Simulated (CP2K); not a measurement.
# AlCl2F (SMILES [F][Al]([Cl])[Cl]), step by step

We compute a geometry optimisation (GFN1-xTB), then the harmonic vibrations of AlCl2F. 

The results are computed with CP2K 2026.2.

5 further runs of the same task are left out: 1 that didn't finish, 4 set aside as unsound or not needed.

### Step 1. The molecule

The species is AlCl2F (4 atoms), meant as a singlet with charge 0. As SMILES, `[F][Al]([Cl])[Cl]`. Geometry: a GFN2-xTB relaxation, a rough one for these elements and not checked as a minimum. The run starts from this shape.

Bond lengths: F1–Al2 1.655 Å, Al2–Cl3 2.019 Å, Al2–Cl4 2.018 Å. Angles: F1–Al2–Cl3 116.3°, F1–Al2–Cl4 116.3°, Cl3–Al2–Cl4 127.3°.

### Step 2. A geometry optimisation at GFN1-xTB (run 1)

Contents of calc.inp:

```
&GLOBAL
    PROJECT calc
    RUN_TYPE GEO_OPT
    PRINT_LEVEL LOW
&END GLOBAL

&MOTION
    &GEO_OPT
        OPTIMIZER LBFGS
        MAX_ITER 100
        MAX_FORCE 1.0E-04
        RMS_FORCE 6.7E-05
    &END GEO_OPT
    &PRINT
        &TRAJECTORY
            &EACH
                GEO_OPT 1
            &END EACH
        &END TRAJECTORY
        &FORCES ON
            &EACH
                GEO_OPT 1
            &END EACH
        &END FORCES
        &RESTART OFF
        &END RESTART
        &RESTART_HISTORY OFF
        &END RESTART_HISTORY
    &END PRINT
&END MOTION

&FORCE_EVAL
    METHOD Quickstep
    &DFT
        CHARGE 0
        MULTIPLICITY 1
        &QS
            METHOD XTB
            EPS_DEFAULT 1.0E-10
            &XTB
                GFN_TYPE 1
                CHECK_ATOMIC_CHARGES F
            &END XTB
        &END QS
        &POISSON
            PERIODIC NONE
            POISSON_SOLVER ANALYTIC
        &END POISSON
        &SCF
            SCF_GUESS ATOMIC
            EPS_SCF 1.0E-07
            MAX_SCF 100
            ADDED_MOS 2
            &DIAGONALIZATION
                ALGORITHM STANDARD
            &END DIAGONALIZATION
            &MIXING
                METHOD BROYDEN_MIXING
                ALPHA 0.4
                NBUFFER 8
            &END MIXING
            &SMEAR ON
                METHOD FERMI_DIRAC
                ELECTRONIC_TEMPERATURE [K] 300
            &END SMEAR
        &END SCF
        &PRINT
            &MOMENTS
                PERIODIC F
                REFERENCE COM
                MAX_MOMENT 1
            &END MOMENTS
            &MULLIKEN OFF
            &END MULLIKEN
            &HIRSHFELD OFF
            &END HIRSHFELD
        &END PRINT
    &END DFT
    &SUBSYS
        &CELL
            ABC [angstrom] 10.5 10.5 10.7
            PERIODIC NONE
        &END CELL
        &COORD
            F      0.084610     0.379070     1.643230
            Al     0.002880     0.008800     0.032640
            Cl     1.230480    -1.457880    -0.612840
            Cl    -1.317980     1.070000    -1.063040
        &END COORD
        &TOPOLOGY
            &CENTER_COORDINATES
            &END CENTER_COORDINATES
        &END TOPOLOGY
    &END SUBSYS
&END FORCE_EVAL
```

The run is started by

```bash
OMP_NUM_THREADS=1 cp2k.psmp calc.inp > calc.out
```

The log of the run:

```text
CP2K| version string:                                       CP2K version 2026.2
[...]
 GLOBAL| Method name                                                        CP2K
[...]
 GLOBAL| Run type                                                        GEO_OPT
[...]
                             - Atoms:                                          4
[...]
                             - Spherical basis functions:                     31
[...]
 Number of electrons:                                                         24
[...]
     1 NoMix/Diag. 0.40E+00    0.0     0.77606215       -15.0834393069 -1.51E+01
[...]
  *** SCF run converged in    28 steps ***
[...]
 ENERGY| Total FORCE_EVAL ( QS ) energy [hartree]            -15.150221902658423
[...]
 OPT| Step number                                                              1
[...]
 OPT| Total energy [hartree]                                      -15.1509034262
[...]
 OPT| Step number                                                              3
[...]
 OPT| Total energy [hartree]                                      -15.1509608060
[...]
 OPT| Step number                                                              4
[...]
 OPT| Total energy [hartree]                                      -15.1509608061
[...]
 ***                    GEOMETRY OPTIMIZATION COMPLETED                      ***
[...]
    17 Broy./Diag. 0.40E+00    0.0     0.00000007       -15.1509606804  8.57E-09
  *** SCF run converged in    17 steps ***
[...]
  Fermi energy:                                                -0.32898948416994
[...]
 TB_DIPOLE| Moment [Debye]         -0.08968612      -0.41430948      -1.80490162
 TB_DIPOLE| Derivative [a.u.]       0.00000000       0.00000000       0.00000000
 ENERGY| Total FORCE_EVAL ( QS ) energy [hartree]            -15.150960680440557
[...]
```

Wall time 1.2 s (1 thread of AMD EPYC 9R45 (Zen 5), shared host); peak memory 0.19 GiB.

Steps, from the record of the run:

```csv
step,energy from the first frame kept (eV),largest force (eV/Å)
1,0.0000,0.1952
2,-0.0013,0.0771
3,-0.0016,0.0036
4,-0.0016,0.0033
5,-0.0016,0.0033
```

After the run. Bond lengths: F1–Al2 1.635 Å, Al2–Cl3 2.048 Å, Al2–Cl4 2.048 Å. Angles: F1–Al2–Cl3 116.8°, F1–Al2–Cl4 116.8°, Cl3–Al2–Cl4 126.4°.

### Step 3. The harmonic vibrations at GFN1-xTB (run 2)

Contents of mol.inp:

```
&GLOBAL
    PROJECT_NAME mol
    RUN_TYPE VIBRATIONAL_ANALYSIS
    PRINT_LEVEL LOW
&END GLOBAL
&FORCE_EVAL
    METHOD QUICKSTEP
    &DFT
        &QS
            METHOD XTB
            EPS_DEFAULT 1.0E-10
            &XTB
                GFN_TYPE 1
                CHECK_ATOMIC_CHARGES F
            &END XTB
        &END QS
        &POISSON
            PERIODIC NONE
            POISSON_SOLVER ANALYTIC
        &END POISSON
        &SCF
            SCF_GUESS ATOMIC
            EPS_SCF 1.0E-08
            MAX_SCF 100
            ADDED_MOS 2
            &DIAGONALIZATION
                ALGORITHM STANDARD
            &END DIAGONALIZATION
            &MIXING
                METHOD BROYDEN_MIXING
                ALPHA 0.4
                NBUFFER 8
            &END MIXING
            &SMEAR ON
                METHOD FERMI_DIRAC
                ELECTRONIC_TEMPERATURE [K] 300
            &END SMEAR
        &END SCF
        ! extra output
        &PRINT
            &MOMENTS
                PERIODIC F
                REFERENCE COM
                MAX_MOMENT 1
            &END MOMENTS
            &MULLIKEN OFF
            &END MULLIKEN
            &HIRSHFELD OFF
            &END HIRSHFELD
        &END PRINT
    &END DFT
    ! atoms, cell and kinds
    &SUBSYS
        &CELL
            ABC 10.6 10.6 10.7
            PERIODIC NONE
        &END CELL
        &COORD
            F      5.378543     5.822904     6.702621
            Al     5.297497     5.456665     5.111504
            Cl     6.536979     3.971027     4.440338
            Cl     3.961971     6.525154     3.985148
        &END COORD
        &TOPOLOGY
            &CENTER_COORDINATES
            &END CENTER_COORDINATES
        &END TOPOLOGY
    &END SUBSYS
&END FORCE_EVAL
! normal modes by finite differences
&VIBRATIONAL_ANALYSIS
    DX 0.01
    INTENSITIES T
    NPROC_REP 1
    &PRINT
        &PROGRAM_RUN_INFO ON
        &END PROGRAM_RUN_INFO
    &END PRINT
&END VIBRATIONAL_ANALYSIS
```

The run is started by

```bash
OMP_NUM_THREADS=1 cp2k.psmp -i mol.inp -o mol.out
```

The log of the run:

```text
CP2K| version string:                                       CP2K version 2026.2
[...]
 GLOBAL| Method name                                                        CP2K
[...]
 GLOBAL| Run type                                           VIBRATIONAL_ANALYSIS
[...]
                             - Atoms:                                          4
[...]
                             - Spherical basis functions:                     31
[...]
  Dipole moment [Debye]
    X=   -0.00263829 Y=    0.00217264 Z=   -0.00292170     Total=     0.00449636
 VIB|
[...]
 VIB|Frequency (cm^-1)  1.3197332437E+02    1.5211442475E+02    1.7861540919E+02
 VIB|IR int (KM/Mole)   2.3942840817E+00    1.4526510767E+01    1.1331784368E+01
[...]
 VIB|Frequency (cm^-1)  4.2212228912E+02    6.3100760114E+02    7.1678877629E+02
 VIB|IR int (KM/Mole)   1.0739173584E+00    1.7678336703E+02    8.4423864355E+01
[...]
```

Wall time 1.8 s (1 thread of AMD EPYC 9R45 (Zen 5), shared host); peak memory 0.21 GiB.

### Step 4. Outcome

| quantity | value |
| --- | --- |
| run 1, GFN1-xTB: total energy at the end | -15.15096 Eh |
| run 1, GFN1-xTB: dipole moment (from atomic charges alone) | 1.85 D |
| run 1, GFN1-xTB: dispersion energy | -3.31 kJ/mol |
| run 2, GFN1-xTB: lowest harmonic wavenumber | 132 cm⁻¹ |
| run 2, GFN1-xTB: highest harmonic wavenumber | 717 cm⁻¹ |
| run 2, GFN1-xTB: zero-point energy | 13.4 kJ/mol |

**Reading.** The dipole (run 1, GFN1-xTB) comes from point charges on the atoms alone, without atomic dipoles, so it is partial. The optimisation (run 1, GFN1-xTB) took 4 steps and changed the energy by -0.020 eV. All 6 modes (run 2, GFN1-xTB) are real, so the shape is a minimum at this level.
